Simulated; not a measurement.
# MnRh: one candidate structure, part 2 of 2

Where does MnRh go from the start given, tungsten carbide type (P-6m2, No. 187)?

DFT PBE, scalar-relativistic, plane waves, PAW. The steps go on from the part before.

### 4 The relaxation

The input, input.yaml:

```yaml
crystal:
  lattice:
    - [2.8020728641, 0.0, 0.0]
    - [-1.401036432, 2.4266662835, 0.0]
    - [0.0, 0.0, 4.1076982008]
  atoms:
    - { symbol: Mn, position: [0.0, 0.0, 0.0], spin: 3.52 }
    - { symbol: Rh, position: [0.6666666667, 0.3333333333, 0.5] }
basis:
  ecutwfc: 420
kpoints:
  mp_grid: { grid: [24, 24, 14] }
hamiltonian:
  xc: pbe
scf:
  occupations: { method: gaussian, width: 0.1 }
output:
  forces: true
  stress: true
  eigenvalues: true
  populations: true
  write_density: true
  write_potential: true
  elf: true
  volumetric_format: npy
magnetization:
  spin_polarized: true
relax:
  adjacent_minimum: "off"
  f_tol: 0.01
  max_steps: 80
  cell: { stress_tol: 0.05 }
```

On the command line:

```bash
$ dft run input.yaml --threads 1 --pin off --max-ram 2560MiB --backend cpu --events-out ev --progress --plain --runs-dir out
```

Standard output:

```text
Warning: RAYON_NUM_THREADS=1 ignored (pool sized by the plan → 1); use --threads N
Engine: dft, x86_64-unknown-linux-gnu
Pseudopotentials: kind: paw
Pseudopotential: Mn, paw, valence charge 15, recommended cutoff 420 eV (normal), Mn.paw
Pseudopotential: Rh, paw, valence charge 17, recommended cutoff 420 eV (normal), Rh.paw
Functional definition: PBE
  parameter kappa = 0.804
  parameter beta = 0.06672455060314922
  exchange = pbe_x(kappa = kappa, mu = beta*pi^2/3)
  correlation = pbe_c(beta = beta)
Crystal: 2 atoms, lattice volume = 27.931 Å³
Basis set: ecut = 420 eV, 565 PW (Γ), exchange–correlation on 40×40×60 points (8 copies of the dense FFT grid, shifted against one another)
Bands: 22, of which v1, the nominal top of the filled ones, is band 16 counted from 1 (15 counted from 0)
Symmetry: 12 space group operations
Space group: P-6m2 (ITA 187), of the structure as read, at distance tolerance 3.0e-5 Å
Magnetic group: BNS 187.209 (UNI 1439), of the structure as read, at distance tolerance 3.0e-5 Å
k-points: 488 of 8064 (time reversal used)
Non-local potential: Mn, projectors of the file, l = 0: 3, l = 1: 2, l = 2: 3, l = 3: 1
Non-local potential: Rh, projectors of the file, l = 0: 3, l = 1: 2, l = 2: 2, l = 3: 1
PAW form: soft (Blöchl's): semilocal exchange-correlation on the pseudo side does not see the compensation charge
PAW one-centre angular grid: Mn, 590 points (default); XC on 64 Gauss nodes
PAW one-centre angular grid: Rh, 590 points (default); XC on 64 Gauss nodes
Initial density: superposition of atomic densities (chi_scale 0.1, normalization cell)
Starting moments: Σ|m| = 3.52 μB on 1 of 2 sites
Initial wavefunctions: pseudopotential atomic-orbital guess
Functional: x = pbe(κ = 0.804, μ = 0.2195149727645171), c = pbe(β = 0.06672455060314922)
SCF iter   1: F=—  HF=-10301.765090 eV  |F-HF|=—  |Δ(HF+E_count)|=         —  Δρ=5.72e-2 (↑5.72e-2 ↓5.60e-2)  dr2=4.24e0  dr2_m=5.04e-2  M=3.139 μB ∫|m|=3.336 μB  β_m=0.30  ethr=3.10e-3  ⟨swp⟩=4.2  Hψ=78958  notcnv=0
Mixer restart at iter 1: flushing history
preconditioner: auto → none  [metal: Δε(μ)=0.003 eV  Ē_g=7.616 eV  σ=0.100 eV  W_gap=0.02  n_scr=8 (ndim 8)  ℏωp=28.1 eV  f_vac=0.000  D(μ)=3.95/eV (n_scr^D=54)  sad-step TF]
SCF iter   2: F=—  HF=-10301.422360 eV  |F-HF|=—  |Δ(HF+E_count)|=   3.43e-1  Δρ=3.00e-2 (↑2.58e-2 ↓3.00e-2)  dr2=1.02e0  dr2_m=1.56e-2  M=3.278 μB ∫|m|=3.401 μB  β_m=0.43  ethr=3.10e-3  ⟨swp⟩=2.2  Hψ=35991  notcnv=0  defer=992
SCF iter   3: F=—  HF=-10301.484170 eV  |F-HF|=—  |Δ(HF+E_count)|=   6.18e-2  Δρ=1.12e-2 (↑1.12e-2 ↓7.42e-3)  dr2=1.89e-2  dr2_m=1.20e-2  M=3.415 μB ∫|m|=3.492 μB  β_m=0.71  ethr=3.10e-3  ⟨swp⟩=2.1  Hψ=33313  notcnv=0  defer=992
SCF iter   4: F=—  HF=-10301.572562 eV  |F-HF|=—  |Δ(HF+E_count)|=         —  Δρ=9.67e-3 (↑8.07e-3 ↓9.67e-3)  dr2=1.10e-1  dr2_m=3.61e-3  M=3.523 μB ∫|m|=3.585 μB  β_m=0.71  ethr=5.91e-5  ⟨swp⟩=2.0  Hψ=49483  notcnv=0  defer=968
Mixer restart at iter 4: flushing history
SCF iter   5: F=—  HF=-10301.713968 eV  |F-HF|=—  |Δ(HF+E_count)|=   1.41e-1  Δρ=4.25e-2 (↑3.24e-2 ↓4.25e-2)  dr2=2.37e0  dr2_m=2.20e-2  M=3.239 μB ∫|m|=3.373 μB  β_m=0.37  ethr=5.91e-5  ⟨swp⟩=3.0  Hψ=47453  notcnv=0  defer=968  recentre
SCF iter   6: F=—  HF=-10301.560054 eV  |F-HF|=—  |Δ(HF+E_count)|=   1.54e-1  Δρ=5.16e-3 (↑5.16e-3 ↓4.74e-3)  dr2=4.56e-3  dr2_m=5.67e-3  M=3.543 μB ∫|m|=3.606 μB  β_m=0.55  ethr=5.91e-5  ⟨swp⟩=2.2  Hψ=49860  notcnv=0  defer=999
SCF iter   7: F=—  HF=-10301.559714 eV  |F-HF|=—  |Δ(HF+E_count)|=   3.40e-4  Δρ=2.28e-3 (↑1.87e-3 ↓2.28e-3)  dr2=3.31e-4  dr2_m=1.04e-3  M=3.537 μB ∫|m|=3.601 μB  β_m=0.42  ethr=1.43e-5  ⟨swp⟩=1.2  Hψ=24456  notcnv=0  defer=983
SCF iter   8: F=—  HF=-10301.560077 eV  |F-HF|=—  |Δ(HF+E_count)|=   3.63e-4  Δρ=9.72e-4 (↑7.66e-4 ↓9.72e-4)  dr2=3.29e-5  dr2_m=1.84e-4  M=3.556 μB ∫|m|=3.618 μB  β_m=0.66  ethr=1.04e-6  ⟨swp⟩=2.0  Hψ=26359  notcnv=0  defer=983
SCF iter   9: F=—  HF=-10301.560207 eV  |F-HF|=—  |Δ(HF+E_count)|=   1.30e-4  Δρ=7.27e-4 (↑7.27e-4 ↓3.27e-4)  dr2=4.87e-5  dr2_m=6.60e-5  M=3.574 μB ∫|m|=3.634 μB  β_m=0.83  ethr=1.03e-7  ⟨swp⟩=2.0  Hψ=34900  notcnv=0  defer=983
SCF iter  10: F=—  HF=-10301.560206 eV  |F-HF|=—  |Δ(HF+E_count)|=   1.08e-6  Δρ=5.94e-5 (↑3.63e-5 ↓5.94e-5)  dr2=6.22e-7  dr2_m=4.48e-7  M=3.580 μB ∫|m|=3.639 μB  β_m=0.78  ethr=1.03e-7  ⟨swp⟩=2.1  Hψ=31977  notcnv=0  defer=983
SCF iter  11: F=—  HF=-10301.560206 eV  |F-HF|=—  |Δ(HF+E_count)|=   2.69e-8  Δρ=1.51e-5 (↑1.51e-5 ↓1.28e-5)  dr2=1.45e-7  dr2_m=1.45e-8  M=3.581 μB ∫|m|=3.641 μB  β_m=0.77  ethr=1.94e-9  ⟨swp⟩=2.0  Hψ=34058  notcnv=0  defer=983
SCF iter  12: F=—  HF=-10301.560206 eV  |F-HF|=—  |Δ(HF+E_count)|=   3.67e-8  Δρ=6.75e-6 (↑6.08e-6 ↓6.75e-6)  dr2=4.38e-8  dr2_m=3.99e-9  M=3.581 μB ∫|m|=3.641 μB  β_m=0.81  ethr=4.52e-10  ⟨swp⟩=2.3  Hψ=29586  notcnv=0  defer=983
SCF iter  13: F=-10301.560206 eV  HF=-10301.560206 eV  |F-HF|=3.58e-10  |Δ(HF+E_count)|=   1.13e-8  Δρ=1.73e-6 (↑9.24e-7 ↓1.73e-6)  dr2=2.89e-10  dr2_m=3.89e-10  M=3.581 μB ∫|m|=3.641 μB  ethr=1.37e-10  ⟨swp⟩=7.6  Hψ=122705  notcnv=0
SCF 1 converged in 13 iterations: F = -10301.560206 eV  dr2 = 2.89e-10
relax step   1: F+E_penalty+E_count = -10301.56020566 eV  Δ(F+E_penalty+E_count) = +0.000e0 eV  max|allowed force component| = 1.388e-17 eV/Å  Δτ_max = 0.0000 Å  P = +1.309 GPa  Ω = 27.931 Å³  (13 SCF iters, dr2 threshold 1.00e-7 eV, accepted)
[... 17 lines left out ...]
relax step   2: F+E_penalty+E_count = -10301.56206353 eV  Δ(F+E_penalty+E_count) = -1.858e-3 eV  max|allowed force component| = 1.018e-16 eV/Å  Δτ_max = 0.0000 Å  P = +0.321 GPa  Ω = 28.139 Å³  energy of the carried Pulay correction = -1.173e-4 eV  (9 SCF iters, dr2 threshold 2.00e-7 eV, accepted)
[... 12 lines left out ...]
relax step   3: F+E_penalty+E_count = -10301.56226583 eV  Δ(F+E_penalty+E_count) = -2.023e-4 eV  max|allowed force component| = 2.313e-17 eV/Å  Δτ_max = 0.0000 Å  P = -0.037 GPa  Ω = 28.203 Å³  energy of the carried Pulay correction = -1.533e-4 eV  (8 SCF iters, dr2 threshold 2.00e-7 eV, accepted)
[... 12 lines left out ...]
relax step   4: F+E_penalty+E_count = -10301.56228495 eV  Δ(F+E_penalty+E_count) = -1.912e-5 eV  max|allowed force component| = 3.238e-17 eV/Å  Δτ_max = 0.0000 Å  P = +0.018 GPa  Ω = 28.182 Å³  energy of the carried Pulay correction = -1.415e-4 eV  (8 SCF iters, dr2 threshold 1.29e-8 eV, accepted)
[... 13 lines left out ...]
relax step   5: F+E_penalty+E_count = -10301.56242250 eV  Δ(F+E_penalty+E_count) = -1.375e-4 eV  max|allowed force component| = 4.163e-17 eV/Å  Δτ_max = 0.0000 Å  P = +0.016 GPa  Ω = 28.182 Å³  stress off target by 2.12e-2 GPa  SCF on the basis re-selected at this cell (its energy is not comparable with the rows above)  (10 SCF iters)
basis re-selected at this cell: Δ(F+E_penalty+E_count) = -1.375e-4 eV, ΔP = -0.002 GPa vs the last step (what re-selecting the basis moved, of the pressure what is left beyond the Pulay correction that the steps carried, after the strain that the cell walked since its last selection, with what the two solves' SCF thresholds leave and, on support functions, any second-order correction that the steps lacked; it is no measure of the basis error at this ecutwfc). This SCF's stress stands 2.12e-2 GPa from its target on what of the cell is left free (relax.cell.stress_tol is 5.00e-2 GPa) and its largest allowed force component is 4.16e-17 eV/Å (relax.f_tol is 1.00e-2 eV/Å): within both
SCF converged after 10 iterations
Magnetization: 3.6442 μB (17.8221 up, 14.1779 down)
Absolute magnetization: 3.7022 μB (∫|ρ↑−ρ↓|, with the PAW one-centre terms)
Spin contamination: 0.1559 ħ² per cell (⟨S²⟩ above its minimum at these occupations)
Per-site moments (μB) at R_I (Å): [(3.3385665603940486, 1.085141205021435), (0.1633171229988587, 1.085141205021435)]
Free energy (F): -10301.562422 eV
Harris-Foulkes:  -10301.562422 eV  (|F-HF|=3.64e-12)
Internal energy: -10301.544648 eV  (E = F + TS)
E sigma→0 (E₀):  -10301.553535 eV
Entropy (-TS):   -0.017774 eV (-8.887 meV/atom)
Fermi energy:    18.516133 eV
--- Per-component energies (eV) ---
  E_band       = -330.504157
  E_kinetic    = 875.301161
  E_local      = -3476.555108  (includes V_loc(G=0)·N_el)
  E_nonlocal   = 601.248913
  E_hartree    = 1332.785641
  E_xc         = -334.542528
  E_vxc        = -422.656811  (∫ρ·V_xc dr)
  E_paw        = -4889.518230  (= ΣΔE_a)
  E_vpaw       = -573.414447  (= ΣTr[D̂ρ^β])
  E_aug_tail   = 0.000848  (compensation charges beyond the density's cutoff)
  E_ewald      = -4410.265345
  E_smearing   = -0.017774  (= −TS)
  E_closure    = 0.000000  (closes the sum)
  Σ components = -10301.562422   (vs F -10301.562422, Δ=0.00e0)
--- Forces (eV/Å), atoms counted from 1 ---
  atom   1  Mn     0.00000000     0.00000000    -0.00000000
  atom   2  Rh    -0.00000000    -0.00000000     0.00000000
  max |Σ_I F_I| component: 1.85e-17 eV/Å
--- Stress (GPa, compression-positive) ---
        0.021199      -0.000000       0.000000
        0.000000       0.021199      -0.000000
        0.000000      -0.000000       0.004891
  P = ⅓ Tr σ = 0.0158 GPa (0.158 kbar)
--- Band table (eV; the first three rows and the last of 976) ---
  k-point 0 ↑: bands = ["-62.3380", "-60.0172", "-31.1139", "-30.9849", "-30.9849", "-27.8917", "-27.7119", "-27.7119", "10.5002", "13.1449", "15.8696", "15.8696", "16.4046", "16.4068", "16.4068", "16.4598", "16.4598", "18.4056", "18.4056", "19.5208", "26.4454", "34.2679"]
  k-point 1 ↑: bands = ["-62.3379", "-60.0173", "-31.1129", "-30.9848", "-30.9848", "-27.8932", "-27.7119", "-27.7119", "10.5547", "13.1560", "15.8199", "15.8199", "16.3770", "16.3770", "16.3826", "16.5407", "16.5407", "18.4107", "18.4107", "19.2912", "26.7460", "34.2328"]
  k-point 2 ↑: bands = ["-62.3378", "-60.0175", "-31.1099", "-30.9847", "-30.9847", "-27.8973", "-27.7121", "-27.7121", "10.7162", "13.1849", "15.7233", "15.7233", "16.2945", "16.2945", "16.3193", "16.7289", "16.7289", "18.4197", "18.4197", "18.7077", "27.5428", "34.1452"]
  k-point 487 ↓: bands = ["-59.8181", "-58.6509", "-27.9229", "-27.8236", "-27.8190", "-27.4719", "-27.4653", "-27.3675", "14.8572", "14.9645", "15.6760", "15.7737", "15.9476", "18.0413", "18.9465", "19.4078", "19.9214", "20.8657", "24.7599", "25.3997", "26.6930", "27.3339"]
--- Relaxed structure (4 steps of the walk, 4 accepted, 1 SCFs on fresh bases) ---
  F+E_penalty+E_count = -10301.56242250 eV   max|allowed force component| = 4.163e-17 eV/Å   (the final SCF, on the basis selected at the relaxed cell)
  cell:  # Å, volume = 28.1823 Å³
    - [2.800066415718352, -2.884681023648308e-11, 0.0]
    - [-1.4000332078341937, 2.4249286483101553, 0.0]
    - [0.0, 0.0, 4.150584355496844]
  atoms:
    - { symbol: Mn, position: [-2.775557561562891e-17, 2.116406866220318e-34, 0.0] }
    - { symbol: Rh, position: [0.6666666666666666, 0.33333333333333326, 0.5] }
--- Löwdin populations: 2 sites ---
  site symbol       q [e]    m [muB]
     0     Mn     14.5434     3.5101
     1     Rh     17.1901     0.1316
  spilling = 0.008330 (of n_electrons = 32.000000)
```

Run time: 5.2 min. Hardware: 1 thread of Intel Xeon 6975P-C (Granite Rapids), shared host; peak memory 0.87 GiB.

The steps of the relaxation:

```csv
step,energy from step 1 (eV/cell),largest force component (eV/Å),pressure (GPa),volume (Å³)
1,0.0000,0.0000,1.31,27.93
2,-0.0019,0.0000,0.32,28.14
3,-0.0021,0.0000,-0.04,28.20
4,-0.0021,0.0000,0.02,28.18
5,-0.0022,0.0000,0.02,28.18
```

Step 1 is the start. Step 5 repeats the geometry before it on a plane-wave basis chosen anew for that cell, so its energy need not be comparable with the rows above.

|  | before | after | change |
| --- | --- | --- | --- |
| a (Å) | 2.802 | 2.800 | -0.1 % |
| b (Å) | 2.802 | 2.800 | -0.1 % |
| c (Å) | 4.108 | 4.151 | +1.0 % |
| volume (Å³/atom) | 13.97 | 14.09 | +0.9 % |
| shortest distance (Å) | 2.614 | 2.631 | +0.6 % |
| space group (0.01 Å) | P-6m2 | P-6m2 | same |

The run keeps the 12 symmetry operations of the start, so it could not have lowered the symmetry.

Site by site:

```csv
atom,moment in the atom's sphere (μB),Löwdin electrons
Mn1,3.34,14.54
Rh2,0.16,17.19
```

The Löwdin counts miss 0.27 of the 32 electrons, which the atomic orbitals do not span, so they are no charges.

Density in a lattice plane of the grid's cell (edges 2.80 and 4.15 Å, at 0.000 of the third edge), which holds Mn.

Ten even steps from '0' (0.21 e/Å³) to '9' (28.48 e/Å³):
```
7631000000000136
3310000000000013
1100000000000001
0000000000000000
0000000000000000
0000000000000000
0000000000000000
0000000000000000
0000000000000000
0000000000000000
0000000000000000
0000000000000000
0000000000000000
0000000000000000
0000000000000000
0000000000000000
1100000000000001
3310000000000013
7631000000000136
9842000000000248
```
Columns run along the first of these edges and rows up along the second, over one cell in 16 and 20 even steps from the bottom left corner. Atoms in the plane (fractional): Mn at (1.00, 0.00).

ELF in the same plane.

Values, 12 rows by 8 columns:
```
0.79 0.65 0.29 0.17 0.26 0.17 0.29 0.65
0.41 0.30 0.17 0.24 0.31 0.24 0.17 0.30
0.15 0.17 0.24 0.27 0.26 0.27 0.24 0.17
0.28 0.29 0.26 0.23 0.23 0.23 0.26 0.29
0.30 0.27 0.23 0.30 0.36 0.30 0.23 0.27
0.29 0.25 0.23 0.35 0.43 0.35 0.23 0.25
0.30 0.27 0.23 0.30 0.36 0.30 0.23 0.27
0.28 0.29 0.26 0.23 0.23 0.23 0.26 0.29
0.15 0.17 0.24 0.27 0.26 0.27 0.24 0.17
0.41 0.30 0.17 0.24 0.31 0.24 0.17 0.30
0.79 0.65 0.29 0.17 0.26 0.17 0.29 0.65
0.90 0.79 0.41 0.17 0.23 0.17 0.41 0.79
```
Columns run along the first of these edges and rows up along the second, over one cell in 8 and 12 even steps from the bottom left corner. Atoms in the plane (fractional): Mn at (1.00, 0.00).

Both are smooth fields of the valence electrons: close to the nuclei they are not physical.

Spin density (up less down) in a lattice plane of the grid's cell (edges 2.80 and 4.15 Å, at 0.000 of the third edge), which holds Mn.

Values in e/Å³, 12 rows by 8 columns:
```
 3.39  1.65  0.37  0.08  0.03  0.08  0.37  1.65
 0.70  0.39  0.13  0.03  0.01  0.03  0.13  0.39
 0.11  0.08  0.03  0.00  0.00  0.00  0.03  0.08
 0.02  0.01  0.00  0.00 -0.01  0.00  0.00  0.01
 0.00  0.00  0.00  0.01  0.02  0.01  0.00  0.00
-0.01  0.00  0.01  0.03  0.05  0.04  0.01  0.00
 0.00  0.00  0.00  0.01  0.02  0.01  0.00  0.00
 0.02  0.01  0.00  0.00 -0.01  0.00  0.00  0.01
 0.11  0.08  0.03  0.00  0.00  0.00  0.03  0.08
 0.70  0.39  0.13  0.03  0.01  0.03  0.13  0.39
 3.39  1.65  0.37  0.08  0.03  0.08  0.37  1.65
 7.04  3.43  0.65  0.11  0.04  0.11  0.65  3.43
```
Columns run along the first of these edges and rows up along the second, over one cell in 8 and 12 even steps from the bottom left corner. Atoms in the plane (fractional): Mn at (1.00, 0.00).

### 5 Results

This closing draws on all 2 parts. Changes of volume or cell count from the first structure of part 1.

Formation energies count from the elements, computed with the same settings in runs not shown here.

```
                          quantity                                                                       value
                              cell  a = 2.800 Å, b = 2.800 Å, c = 4.151 Å, α = 90.00°, β = 90.00°, γ = 120.00°
                       space group                                                             P-6m2 (No. 187)
                            volume                                                               14.09 Å³/atom
                   gap on the mesh                                                                none (metal)
formation energy from the elements                                                              +0.097 eV/atom
                    largest moment                                                                     3.34 μB
```

In words: The space group stayed P-6m2, and from the first guess the volume went from 13.25 to 14.09 Å³/atom. The formation energy of +0.10 eV/atom is positive, so the elements lie lower than this structure; another structure of the compound can lie lower.
